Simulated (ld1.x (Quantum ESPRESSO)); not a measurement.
**Pseudopotential generation for Mn: TM, PBEsol**

Aim: build the potential from the settings below, then test how well it stands in for the atom: other configurations, scattering, ghost states and the plane-wave cutoff that it needs.

Program: ld1.x (Quantum ESPRESSO) 7.5. Reference atom: PBEsol, scalar-relativistic, spherical and spin-unpolarised. All values are calculated.

### 1 Starting point

Typed settings, in words:

```
element                 : manganese (Mn, Z = 25)
type                    : norm-conserving Troullier–Martins (Kleinman–Bylander form)
frozen core             : [Ar]
valence charge          : 7
reference configuration : 3d5 4s2 4p0
partial waves           : 4p (bound, empty): rc 3.30 bohr; 3d (bound): rc 1.25 bohr; 4s (bound): rc 2.10 bohr
local potential         : the s channel
core correction         : not asked for
```

The outer shells as boxes (Hund's rule for the drawing; the calculation is spin-unpolarised):

```
[Ar] core
3d [↑ ][↑ ][↑ ][↑ ][↑ ]
4s [↑↓]
4p [  ][  ][  ]
```

The nodes and maxima of the atom's own shells, from an earlier all-electron run, set the scale for the radii.

All-electron outer shells of the reference configuration (PBEsol, scalar-relativistic, ld1.x):

| shell | level (eV) | outermost node (bohr) | outermost maximum (bohr) |
| --- | --- | --- | --- |
| 3s | -85.64 | 0.34 | 0.74 |
| 3p | -54.48 | 0.31 | 0.75 |
| 3d | -6.79 | – | 0.76 |
| 4s | -5.12 | 1.05 | 2.51 |
| 4p | -1.35 | 1.16 | 3.38 |

### 2 The generation run

Contents of Mn.in:

```
 &input
   title='Mn', zed=25., rel=1, dft='PBESOL', iswitch=3,
   config='[Ar] 3d5 4s2 4p0',
   nld=3, rlderiv=3.60, eminld=-2.0, emaxld=5.0, deld=0.02
 /
 &inputp
   pseudotype=2, tm=.true., lloc=0,
   nlcc=.false.,
   file_pseudopw='Mn.UPF', file_wfcaegen='ae.wfc', file_wfcncgen='nc.wfc', file_beta='beta', file_chi='chi'
 /
3
4P  2  1   0.00   0.00  3.30  3.30  0.0
3D  3  2   5.00   0.00  1.25  1.25  0.0
4S  1  0   2.00   0.00  2.10  2.10  0.0
 &test
   configts(1)='3d5 4s2 4p0'
 /
```

Run with:

```sh
$ ld1.x < Mn.in > Mn.out
```

The output, Mn.out (without the banner and most projector matrices):

```text
     Program LD1 v.7.5
     --------------------------- All-electron run ----------------------------

     Mn
     scalar relativistic calculation

     atomic number is 25.00
     dft =PBESOL   lsd =0 sic =0 latt =0  beta=0.20 tr2=1.0E-14
     Exchange-correlation= PBESOL
                           (   1   4  10   8   0   0   0)
     mesh =1187 r(mesh) = 100.09544 a.u. xmin = -7.00 dx = 0.01250
     1 Ry =  13.60569312 eV, c = 137.03599908

     n l     nl                  e(Ry)          e(Ha)          e(eV)
     1 0     1S 1( 2.00)      -472.0547      -236.0274     -6422.6318
     2 0     2S 1( 2.00)       -54.6174       -27.3087      -743.1073
     2 1     2P 1( 6.00)       -46.2864       -23.1432      -629.7589
     3 0     3S 1( 2.00)        -6.2947        -3.1474       -85.6441
     3 1     3P 1( 6.00)        -4.0044        -2.0022       -54.4824
     3 2     3D 1( 5.00)        -0.4993        -0.2497        -6.7940
     4 0     4S 1( 2.00)        -0.3766        -0.1883        -5.1246
     4 1     4P 1( 0.00)        -0.0990        -0.0495        -1.3473

     final scf error:  8.7E-15 reached in  28 iterations

     Etot =   -2314.330920 Ry,   -1157.165460 Ha,  -31488.076280 eV

     Ekin =    2339.588539 Ry,    1169.794269 Ha,   31831.723693 eV
     Encl =   -5527.166570 Ry,   -2763.583285 Ha,  -75200.932189 eV
     Eh   =     974.781424 Ry,     487.390712 Ha,   13262.576924 eV
     Exc  =    -101.534313 Ry,     -50.767157 Ha,   -1381.444708 eV

     normalization and overlap integrals

     s(1S/1S) =  1.000000  <r> =   0.0609  <r2> =    0.0050  r(max) =   0.0400
     s(2S/2S) =  1.000000  <r> =   0.2797  <r2> =    0.0924  r(max) =   0.2331
     s(2P/2P) =  1.000000  <r> =   0.2473  <r2> =    0.0752  r(max) =   0.1885
     s(3S/3S) =  1.000000  <r> =   0.8522  <r2> =    0.8387  r(max) =   0.7361
     s(3P/3P) =  1.000000  <r> =   0.9048  <r2> =    0.9664  r(max) =   0.7547
     s(3D/3D) =  1.000000  <r> =   1.2237  <r2> =    2.0297  r(max) =   0.7642
     s(4S/4S) =  1.000000  <r> =   3.0808  <r2> =   11.0264  r(max) =   2.5058
     s(4P/4P) =  1.000000  <r> =   4.4782  <r2> =   24.1204  r(max) =   3.3825

     ------------------------ End of All-electron run ------------------------

     --------------------- Generating NC pseudopotential ---------------------

      Generating local pot.: lloc=0, matching radius rcloc =   2.1000

      Wfc   4P  rcut= 3.341  Using Troullier-Martins method

      Wfc   3D  rcut= 1.260  Using Troullier-Martins method

     ------------------- End of pseudopotential generation -------------------

     [... the all-electron block is printed once more ...]


     Computing logarithmic derivative in   3.57832
     Message from routine run_pseudo:
     Warning: convergence not achieved
     Computing logarithmic derivative in   3.57832
     Computing the partial wave expansion
       no projector for channel:   0
     R is outside the sphere for l=    1 j= 0.00
     R is outside the sphere for l=    2 j= 0.00

     ---------------------- Testing the pseudopotential ----------------------

     Mn
     scalar relativistic calculation

     atomic number is 25.00   valence charge is  7.00
     dft =PBESOL   lsd =0 sic =0 latt =0  beta=0.20 tr2=1.0E-14
     mesh =1187 r(mesh) = 100.09544 xmin = -7.00 dx = 0.01250

     n l     nl             e AE (Ry)        e PS (Ry)    De AE-PS (Ry)
     3 2     3D   1( 5.00)       -0.49935       -0.49935        0.00000
     1 0     4S   1( 2.00)       -0.37665       -0.37665        0.00000
     2 1     4P   1( 0.00)       -0.09902       -0.09902        0.00000

     eps = 2.5E-11  iter =201

     Etot =   -2314.330920 Ry,   -1157.165460 Ha,  -31488.076280 eV
     Etotps =   -28.973280 Ry,     -14.486640 Ha,    -394.201551 eV

     Ekin =      54.322672 Ry,      27.161336 Ha,     739.097599 eV
     Encl =     -43.869512 Ry,     -21.934756 Ha,    -596.875119 eV
     Ehrt =      27.554574 Ry,      13.777287 Ha,     374.899077 eV
     Ecxc =      -6.049284 Ry,      -3.024642 Ha,     -82.304697 eV
     Epseu=     -60.931729 Ry,     -30.465865 Ha,    -829.018412 eV

     ---------------------- End of pseudopotential test ----------------------
```

Run time: 2.2 s. Hardware: 1 thread of Neoverse-V2, shared host. (Generation and the later configuration tests together.)

All-electron and pseudo partial waves u(r) = r·R(r), from the program's wave files:

```csv
r (bohr),4p AE,4p PS
0.165,0.1026,0.0028
0.330,-0.0230,0.0112
0.495,-0.1444,0.0251
0.660,-0.1798,0.0443
0.825,-0.1484,0.0685
0.990,-0.0819,0.0976
1.155,-0.0025,0.1309
1.320,0.0778,0.1678
1.485,0.1527,0.2075
1.650,0.2197,0.2489
1.815,0.2782,0.2906
1.980,0.3282,0.3311
2.145,0.3703,0.3689
2.310,0.4050,0.4025
2.475,0.4330,0.4310
2.640,0.4549,0.4538
2.805,0.4714,0.4710
2.970,0.4830,0.4829
3.135,0.4903,0.4903
3.300,0.4938,0.4938
3.465,0.4939,0.4939
3.630,0.4912,0.4912
3.795,0.4861,0.4861
3.960,0.4789,0.4789
4.125,0.4700,0.4700
4.290,0.4598,0.4598
```

### 3 Transferability test

Contents of Mn.test.in:

```
 &input
   title='Mn', zed=25., rel=1, dft='PBESOL', iswitch=2,
   config='[Ar] 3d5 4s2 4p0'
 /
 &test
   file_pseudo='Mn.UPF', nconf=8,
   configts(1)='3d5 4s2 4p0',
   configts(2)='3d5 4s1 4p0',
   configts(3)='3d5 4s0 4p0',
   configts(4)='3d4 4s0 4p0',
   configts(5)='3d5 4s1 4p1',
   configts(6)='3d4 4s2 4p0',
   configts(7)='3d4 4s2 4p1',
   configts(8)='3d6 4s0 4p0'
 /
```

Run with:

```sh
$ ld1.x < Mn.test.in > Mn.test.out
```

Mn.test.out, the pseudopotential blocks, each with the warnings that came before it:

```text
     Warning: convergence not achieved
     ---------------------- Testing the pseudopotential ----------------------

     Mn
     scalar relativistic calculation

     atomic number is 25.00   valence charge is  7.00
     dft =PBESOL   lsd =0 sic =0 latt =0  beta=0.20 tr2=1.0E-14
     mesh =1187 r(mesh) = 100.09544 xmin = -7.00 dx = 0.01250

     n l     nl             e AE (Ry)        e PS (Ry)    De AE-PS (Ry)
     3 2     3D   1( 5.00)       -0.49935       -0.49935        0.00000
     1 0     4S   1( 2.00)       -0.37665       -0.37665        0.00000
     2 1     4P   1( 0.00)       -0.09902       -0.09902        0.00000

     eps = 4.8E-12  iter =201

     Etot =   -2314.330920 Ry,   -1157.165460 Ha,  -31488.076280 eV
     Etotps =   -28.973280 Ry,     -14.486640 Ha,    -394.201551 eV

     Ekin =      54.322672 Ry,      27.161336 Ha,     739.097599 eV
     Encl =     -43.869512 Ry,     -21.934756 Ha,    -596.875119 eV
     Ehrt =      27.554574 Ry,      13.777287 Ha,     374.899077 eV
     Ecxc =      -6.049284 Ry,      -3.024642 Ha,     -82.304697 eV
     Epseu=     -60.931729 Ry,     -30.465865 Ha,    -829.018412 eV

     ---------------------- End of pseudopotential test ----------------------

     Warning: convergence not achieved
     ---------------------- Testing the pseudopotential ----------------------

     Mn
     [...]
     n l     nl             e AE (Ry)        e PS (Ry)    De AE-PS (Ry)
     3 2     3D   1( 5.00)       -1.09763       -1.09316       -0.00447
     1 0     4S   1( 1.00)       -0.87298       -0.87343        0.00046
     2 1     4P   1( 0.00)       -0.52585       -0.52670        0.00084

     eps = 1.1E-12  iter =201

     Etot =   -2313.711153 Ry,   -1156.855577 Ha,  -31479.643927 eV
     Etotps =   -28.353157 Ry,     -14.176578 Ha,    -385.764351 eV
     dEtot_ae =       0.619766 Ry
     dEtot_ps =       0.620123 Ry,   Delta E=      -0.000356 Ry

     [...]
     ---------------------- End of pseudopotential test ----------------------

     ---------------------- Testing the pseudopotential ----------------------

     Mn
     [...]
     n l     nl             e AE (Ry)        e PS (Ry)    De AE-PS (Ry)
     3 2     3D   1( 5.00)       -1.78459       -1.77182       -0.01277  !
     1 0     4S   1( 0.00)       -1.41309       -1.40595       -0.00715  !
     2 1     4P   1( 0.00)       -1.00490       -1.00062       -0.00428

     eps = 1.4E-15  iter =  7

     Etot =   -2312.571083 Ry,   -1156.285542 Ha,  -31464.132484 eV
     Etotps =   -27.214745 Ry,     -13.607372 Ha,    -370.275468 eV
     dEtot_ae =       1.759837 Ry
     dEtot_ps =       1.758535 Ry,   Delta E=       0.001302 Ry

     [...]
     ---------------------- End of pseudopotential test ----------------------

     ---------------------- Testing the pseudopotential ----------------------

     Mn
     [...]
     n l     nl             e AE (Ry)        e PS (Ry)    De AE-PS (Ry)
     3 2     3D   1( 4.00)       -3.02539       -3.07732        0.05193  !
     1 0     4S   1( 0.00)       -2.19616       -2.18246       -0.01370  !
     2 1     4P   1( 0.00)       -1.70098       -1.68310       -0.01788  !

     eps = 5.4E-15  iter =  7

     Etot =   -2310.183860 Ry,   -1155.091930 Ha,  -31431.652658 eV
     Etotps =   -24.810123 Ry,     -12.405061 Ha,    -337.558917 eV
     dEtot_ae =       4.147060 Ry
     dEtot_ps =       4.163157 Ry,   Delta E=      -0.016097 Ry

     [...]
     ---------------------- End of pseudopotential test ----------------------

     Warning: convergence not achieved
     ---------------------- Testing the pseudopotential ----------------------

     Mn
     [...]
     n l     nl             e AE (Ry)        e PS (Ry)    De AE-PS (Ry)
     3 2     3D   1( 5.00)       -0.61356       -0.61263       -0.00093
     1 0     4S   1( 1.00)       -0.44865       -0.44849       -0.00017
     2 1     4P   1( 1.00)       -0.15564       -0.15572        0.00008

     eps = 4.2E-11  iter =201

     Etot =   -2314.045442 Ry,   -1157.022721 Ha,  -31484.192156 eV
     Etotps =   -28.687877 Ry,     -14.343938 Ha,    -390.318450 eV
     dEtot_ae =       0.285478 Ry
     dEtot_ps =       0.285403 Ry,   Delta E=       0.000075 Ry

     [...]
     ---------------------- End of pseudopotential test ----------------------

     Warning: convergence not achieved
     ---------------------- Testing the pseudopotential ----------------------

     Mn
     [...]
     n l     nl             e AE (Ry)        e PS (Ry)    De AE-PS (Ry)
     3 2     3D   1( 4.00)       -1.48828       -1.53906        0.05078  !
     1 0     4S   1( 2.00)       -0.99860       -0.99614       -0.00247
     2 1     4P   1( 0.00)       -0.61280       -0.60795       -0.00486

     eps = 1.0E-11  iter =201

     Etot =   -2313.359785 Ry,   -1156.679892 Ha,  -31474.863311 eV
     Etotps =   -27.978682 Ry,     -13.989341 Ha,    -380.669357 eV
     dEtot_ae =       0.971135 Ry
     dEtot_ps =       0.994598 Ry,   Delta E=      -0.023463 Ry

     [...]
     ---------------------- End of pseudopotential test ----------------------

     Warning: convergence not achieved
     ---------------------- Testing the pseudopotential ----------------------

     Mn
     [...]
     n l     nl             e AE (Ry)        e PS (Ry)    De AE-PS (Ry)
     3 2     3D   1( 4.00)       -0.95585       -1.01316        0.05730  !
     1 0     4S   1( 2.00)       -0.52892       -0.52776       -0.00116
     2 1     4P   1( 1.00)       -0.19238       -0.18969       -0.00269

     eps = 7.9E-12  iter =201

     Etot =   -2313.755543 Ry,   -1156.877772 Ha,  -31480.247880 eV
     Etotps =   -28.370573 Ry,     -14.185286 Ha,    -386.001305 eV
     dEtot_ae =       0.575377 Ry
     dEtot_ps =       0.602707 Ry,   Delta E=      -0.027330 Ry

     [...]
     ---------------------- End of pseudopotential test ----------------------

     ---------------------- Testing the pseudopotential ----------------------

     Mn
     [...]
     n l     nl             e AE (Ry)        e PS (Ry)    De AE-PS (Ry)
     3 2     3D   1( 6.00)       -0.78486       -0.75371       -0.03115  !
     1 0     4S   1( 0.00)       -0.75452       -0.76390        0.00938  !
     2 1     4P   1( 0.00)       -0.44116       -0.45005        0.00889  !

     eps = 5.8E-16  iter =  9

     Etot =   -2313.833008 Ry,   -1156.916504 Ha,  -31481.301851 eV
     Etotps =   -28.449750 Ry,     -14.224875 Ha,    -387.078565 eV
     dEtot_ae =       0.497911 Ry
     dEtot_ps =       0.523530 Ry,   Delta E=      -0.025618 Ry

     [...]
     ---------------------- End of pseudopotential test ----------------------
```

Energies count from the reference configuration 3d5 4s2 4p0; the error is all-electron less pseudo. A star marks tests that logged a warning.

```tsv
valence configuration	charge	ΔE all-electron (eV)	error AE − PS (meV)
3d5 4s1 4p0 *	+1	8.432	-4.8
3d5 4s0 4p0	+2	23.944	+18
3d4 4s0 4p0	+3	56.424	-219
3d5 4s1 4p1 *	0	3.884	+1.0
3d4 4s2 4p0 *	+1	13.213	-319
3d4 4s2 4p1 *	0	7.828	-372
3d6 4s0 4p0	+1	6.774	-349
```

### 4 Logarithmic derivatives

Taken from the files of the generation run. The phase is arctan(r·u′/u) with u = r·R, unwrapped, with energies in Ry. A pole is an energy at which the radial function vanishes at the test radius. The pseudo phase is shifted by a multiple of π to meet the all-electron one at the reference energy. Levels narrower than the energy grid can be missing from the poles. The last column is the largest difference on the grid between −1 and +1 Ry.

| channel | radius (bohr) | reference (Ry) | poles AE | poles PS | window around the reference with phases within 0.05 rad (Ry) | largest difference near zero (rad) |
| --- | --- | --- | --- | --- | --- | --- |
| s | 3.58 | -0.38 | 0.17, 4.04 | 0.16, 3.49 | below 1.3 | 0.012 |
| p | 3.58 | -0.10 | 0.80, 4.76 | 0.79, 4.85 | below 2.1 | 0.003 |
| d | 3.58 | -0.50 | -0.47, 1.97 | -0.47, 2.31 | below 0.3 | 0.261 |

Phases (rad) along the scan:

```csv
E (Ry),d AE,d PS,p AE,p PS
-2.00,1.377,1.377,1.356,1.355
-1.52,1.349,1.349,1.316,1.315
-1.04,1.300,1.301,1.242,1.242
-0.56,0.881,0.886,1.045,1.045
-0.08,-1.942,-1.932,-0.227,-0.227
0.40,-2.342,-2.271,-1.389,-1.390
0.88,-3.942,-3.681,-1.593,-1.596
1.36,-4.525,-4.439,-1.710,-1.717
1.84,-4.684,-4.624,-1.866,-1.886
2.32,-4.778,-4.713,-2.396,-2.521
2.80,-4.879,-4.778,-4.095,-4.162
3.28,-5.092,-4.847,-4.489,-4.500
3.76,-6.418,-4.953,-4.606,-4.608
4.24,-7.534,-5.238,-4.667,-4.665
4.72,-7.714,-6.699,-4.709,-4.703
```

### 5 Cutoff and ghost test in a Bessel basis

This step uses the generator's waves and projectors in a separate script. Basis: spherical Bessel functions vanishing at 20 bohr, q² up to the cutoff; potential fixed at the reference.

All-electron valence levels (Ry): 4p -0.0990, 3d -0.4994, 4s -0.3766. The lowest levels of each channel (Ry) by cutoff; the last column sums, over occupied levels, occupation times the distance from the level at 400 Ry. A positive value at high cutoff is not a bound level.

```csv
cutoff (Ry),p #1,d #1,s #1,f #1,Σ f·Δε (mRy)
8,-0.0989,0.0574,-0.3738,0.1105,2789.4
15,-0.0990,0.0574,-0.3751,0.1105,2786.7
30,-0.0990,0.0570,-0.3765,0.1105,2782.0
45,-0.0990,0.0550,-0.3766,0.1105,2771.8
60,-0.0990,-0.0536,-0.3766,0.1105,2228.9
90,-0.0990,-0.4390,-0.3766,0.1105,301.7
140,-0.0990,-0.4990,-0.3766,0.1105,1.7
160,-0.0990,-0.4992,-0.3766,0.1105,0.9
200,-0.0990,-0.4992,-0.3766,0.1105,0.6
400,-0.0990,-0.4994,-0.3766,0.1105,0.0
```

The sum stays within 10 mRy from 140 Ry and within 1 mRy from 160 Ry. The sum leaves out empty levels, which can need more. Ghost test: no level below the all-electron spectrum of its channel (p, d, s, f tested).

### 6 Results

| quantity | value |
| --- | --- |
| cutoffs for 10 and 1 mRy, occupied levels | 140 Ry and 160 Ry |
| bound ghosts | none found |
| largest test error (AE − PS) | -372 meV, for 3d4 4s2 4p1 (one of 5 tests with a warning) |
| largest phase difference near zero energy, channels read | 0.261 rad |

**Reading.** By total energies transferability is poor: the largest error is 372 meV on 7.8 eV, for 3d4 4s2 4p1. It counts as very hard, with 140 Ry needed at the looser tolerance. The slowest occupied level is 3d: taken alone it needs 140 Ry to come within 1 mRy, against 18 Ry for 4s. The Bessel-basis test finds no level below the valence levels. Near zero energy the largest phase difference among the channels read is 0.26 rad, in the d channel.
